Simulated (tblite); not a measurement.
**[VH4Se4]− ([V(SeH)4]-): GFN1-xTB**

Aim: the vertical ionisation energy of [VH4Se4]− ([V(SeH)4]-) at GFN1-xTB, from 2 runs. 

Program for the calculation: tblite 0.8.0.

11 further runs of the same task are left out: 1 that didn't finish, 10 set aside as unsound or not needed.

### 1 The system as given

The species is [VH4Se4]− (9 atoms), meant as a triplet with charge -1. As SMILES, `[SeH][V-]([SeH])([SeH])[SeH]`. Geometry: a GFN2-xTB relaxation, a rough one for these elements and not checked as a minimum. This is one conformer, not always the lowest.

Bond lengths: V1–Se2 2.344 Å, V1–Se4 2.335 Å, V1–Se6 2.408 Å, V1–Se8 2.330 Å, Se2–H3 1.428 Å, Se4–H5 1.436 Å, Se6–H7 1.435 Å, Se8–H9 1.431 Å. Angles: Se2–V1–Se4 114.7°, Se2–V1–Se6 101.0°, Se2–V1–Se8 117.3°, Se4–V1–Se6 102.8°, Se4–V1–Se8 115.8°, Se6–V1–Se8 101.7°, V1–Se2–H3 103.2°, V1–Se4–H5 98.7°, V1–Se6–H7 100.0°, V1–Se8–H9 102.1°.

### 2 Energy and forces at GFN1-xTB

File run.py:

```python
import json
import numpy as np
from tblite.interface import Calculator

symbols = ["V", "Se", "H", "Se", "H", "Se", "H", "Se", "H"]
numbers = np.array([23, 34, 1, 34, 1, 34, 1, 34, 1])
positions = np.array([  # bohr
    [0.455197, -0.510736, 0.237501],
    [2.015998, 0.691753, 4.203998],
    [0.798315, 3.056443, 4.654811],
    [3.245548, 0.151632, -3.116499],
    [5.307334, -1.383601, -2.247206],
    [-2.717917, 2.677232, -0.445900],
    [-2.720204, 2.763498, -3.157128],
    [-1.933360, -4.205113, 0.038777],
    [-4.450910, -3.241126, -0.168356],
])

xtb = Calculator("GFN1-xTB", numbers, positions, charge=-1, uhf=2)
sp = xtb.singlepoint()

print(f"total energy: {sp.get('energy') * 27.211386:.8f} eV")
eps = np.atleast_2d(sp.get("orbital-energies")) * 27.211386
occ = np.atleast_2d(sp.get("orbital-occupations"))
filled = occ.sum(axis=0) if eps.shape[0] == 1 else occ[0]
homo = np.nonzero(filled > 0.5)[0].max()
print("  MO   occupation   energy/eV")
for i in range(max(0, homo - 4), min(eps.shape[1], homo + 5)):
    print(f"{i + 1:4d} {filled[i]:10.4f} {eps[0, i]:12.4f}")
mu = sp.get("dipole") * 2.541746
print(f"dipole: {np.linalg.norm(mu):.4f} D, components " + " ".join(f"{c:.4f}" for c in mu))
q = sp.get("charges")
g = sp.get("gradient")
print("atom     charge      dE/dx        dE/dy        dE/dz   (Eh/bohr)")
for i, s in enumerate(symbols):
    print(f"{s:<2}{i + 1:<3} {q[i]:9.4f} {g[i, 0]:12.7f} {g[i, 1]:12.7f} {g[i, 2]:12.7f}")
print(f"gradient norm {np.linalg.norm(g):.6f} Eh/bohr")
out = {k: np.asarray(sp.get(k)).tolist() for k in ("energy", "gradient", "charges", "dipole", "orbital-energies", "orbital-occupations")}
out.update(symbols=symbols, positions=(positions * 0.529177210903).tolist())
json.dump(out, open("results.json", "w"))
```

The run is started by

```bash
$ python run.py
```

Standard output:

```text
------------------------------------------------------------
  cycle        total energy    energy error   density error
------------------------------------------------------------
      1     -15.48620834465  -1.5522826E+01   5.3774804E-01
      2     -22.88023148344  -7.3940231E+00   1.9358713E+00
      3     -17.14139019429   5.7388413E+00   2.2880369E-01
      4     -17.05664783008   8.4742364E-02   1.8674920E-01
      5     -17.21415144298  -1.5750361E-01   5.7760308E-02
      6     -17.21279928230   1.3521607E-03   6.7185929E-02
      7     -17.20611676751   6.6825148E-03   1.2121041E-01
      8     -17.21369108946  -7.5743220E-03   4.0135335E-02
      9     -17.21437748839  -6.8639893E-04   1.4504631E-02
     10     -17.21483758956  -4.6010117E-04   4.0173910E-03
     11     -17.21486639703  -2.8807469E-05   1.3893749E-03
     12     -17.21487582766  -9.4306257E-06   1.2168240E-04
     13     -17.21487583597  -8.3095877E-09   1.4324852E-05
------------------------------------------------------------

 total:                                   0.009 sec
total energy: -468.44063131 eV
  MO   occupation   energy/eV
  14     2.0000      -5.1251
  15     2.0000      -4.9767
  16     2.0000      -4.9426
  17     1.0000      -3.5982
  18     1.0000      -3.4712
  19     0.0000      -2.8955
  20     0.0000      -2.6835
  21     0.0000      -2.6455
  22     0.0000       0.8401
dipole: 0.4244 D, components -0.0001 -0.0708 -0.4184
atom     charge      dE/dx        dE/dy        dE/dz   (Eh/bohr)
V 1     -0.0385    0.0005370   -0.0005447    0.0008823
Se2     -0.2404   -0.0080394    0.0068155   -0.0080262
H 3     -0.0057    0.0043064   -0.0072966    0.0000671
Se4     -0.2291    0.0000455   -0.0038349    0.0071208
H 5     -0.0137   -0.0057408    0.0038971   -0.0015331
Se6     -0.2180    0.0064374   -0.0075912   -0.0050873
H 7     -0.0107    0.0003352   -0.0001326    0.0066271
Se8     -0.2359   -0.0036836    0.0126675   -0.0004723
H 9     -0.0079    0.0058024   -0.0039801    0.0004215
gradient norm 0.027523 Eh/bohr
```

It took 0.14 s on 1 thread of Arm Neoverse V2, shared host.

### 3 Doublet neutral VH4Se4: the charge distribution at GFN1-xTB

File molecule.xyz:

```xyz
9
start geometry
V      0.240880    -0.270270     0.125680
Se     1.066820     0.366060     2.224660
H      0.422450     1.617400     2.463220
Se     1.717470     0.080240    -1.649180
H      2.808520    -0.732170    -1.189170
Se    -1.438260     1.416730    -0.235960
H     -1.439470     1.462380    -1.670680
Se    -1.023090    -2.225250     0.020520
H     -2.355320    -1.715130    -0.089090
```

File script.py:

```python
import json
import numpy as np
from tblite.interface import Calculator
from tblite.interface import symbols_to_numbers

symbols = list(map(str, np.loadtxt("molecule.xyz", skiprows=2, usecols=0, dtype=str, ndmin=1)))
numbers = np.array(symbols_to_numbers(symbols))
positions = np.loadtxt("molecule.xyz", skiprows=2, usecols=(1, 2, 3), ndmin=2) / 0.5291772

def energy(solvent=None):
    tb = Calculator("GFN1-xTB", numbers, positions, charge=0, uhf=1)
    tb.set("verbosity", 0)
    if solvent:
        tb.add("gbsa-solvation", solvent)
    return tb.singlepoint()

wfn = energy()
solvents = ["thf", "acetonitrile", "methanol", "chcl3", "ch2cl2", "toluene"]
runs = [energy(s) for s in solvents]
print(f"gas phase: E = {wfn.get('energy'):.8f} Eh, dipole {np.linalg.norm(wfn.get('dipole')) * 2.541746:.3f} D")
print("solvent          dG(solv)/kcal/mol   dipole/D")
for s, x in zip(solvents, runs):
    print(f"{s:<14} {(x.get('energy') - wfn.get('energy')) * 627.5095:12.4f} {np.linalg.norm(x.get('dipole')) * 2.541746:12.3f}")
out = {k: np.asarray(wfn.get(k)).tolist() for k in ("energy", "gradient", "charges", "dipole", "orbital-energies", "orbital-occupations")}
out.update(symbols=symbols, positions=(positions * 0.529177210903).tolist(), state_energies=[float(x.get("energy")) for x in runs], state_dipoles=[float(np.linalg.norm(x.get("dipole"))) for x in runs])
json.dump(out, open("results.json", "w"))
```

The run is started by

```bash
$ python script.py
```

Standard output:

```text
gas phase: E = -16.98123486 Eh, dipole 0.347 D
solvent          dG(solv)/kcal/mol   dipole/D
thf                 -8.1533        0.324
acetonitrile        -7.5682        0.327
methanol            -7.7097        0.331
chcl3               -8.2575        0.334
ch2cl2              -8.2575        0.334
toluene             -7.0876        0.323
```

Run time: 0.22 s. Hardware: 1 thread of Arm Neoverse V2, shared host.

Atomic charges (e):

```
atom  Mulliken
  V1    +0.112
 Se2    -0.092
  H3    +0.059
 Se4    -0.092
  H5    +0.058
 Se6    -0.069
  H7    +0.059
 Se8    -0.094
  H9    +0.057
```

### 4 Outcome

At GFN1-xTB:

| quantity | value |
| --- | --- |
| triplet [VH4Se4]−: total energy | -17.21488 Eh |
| triplet [VH4Se4]−: HOMO energy (as the program lists it) | -3.47 eV |
| triplet [VH4Se4]−: LUMO energy (as the program lists it) | -2.90 eV |
| triplet [VH4Se4]−: largest force on an atom | 0.681 eV/Å |
| doublet neutral VH4Se4: total energy | -16.98123 Eh |
| doublet neutral VH4Se4: dipole moment | 0.35 D |
| doublet neutral VH4Se4: HOMO energy (as the program lists it) | -9.39 eV |
| doublet neutral VH4Se4: LUMO energy (as the program lists it) | -9.24 eV |
| doublet neutral VH4Se4: largest force on an atom | 0.905 eV/Å |
| vertical detachment energy (to the doublet neutral) | 6.358 eV |

**Reading.** The vertical ionisation energy comes to 6.36 eV (613 kJ/mol). The largest force (triplet [VH4Se4]−) is 0.68 eV/Å: the shape isn't a stationary point for this species at this level. No empirical shift is applied, and without it xTB methods put this difference several eV too high. Mulliken charges (doublet neutral VH4Se4) run from -0.09 on Se8 to +0.11 on V1.
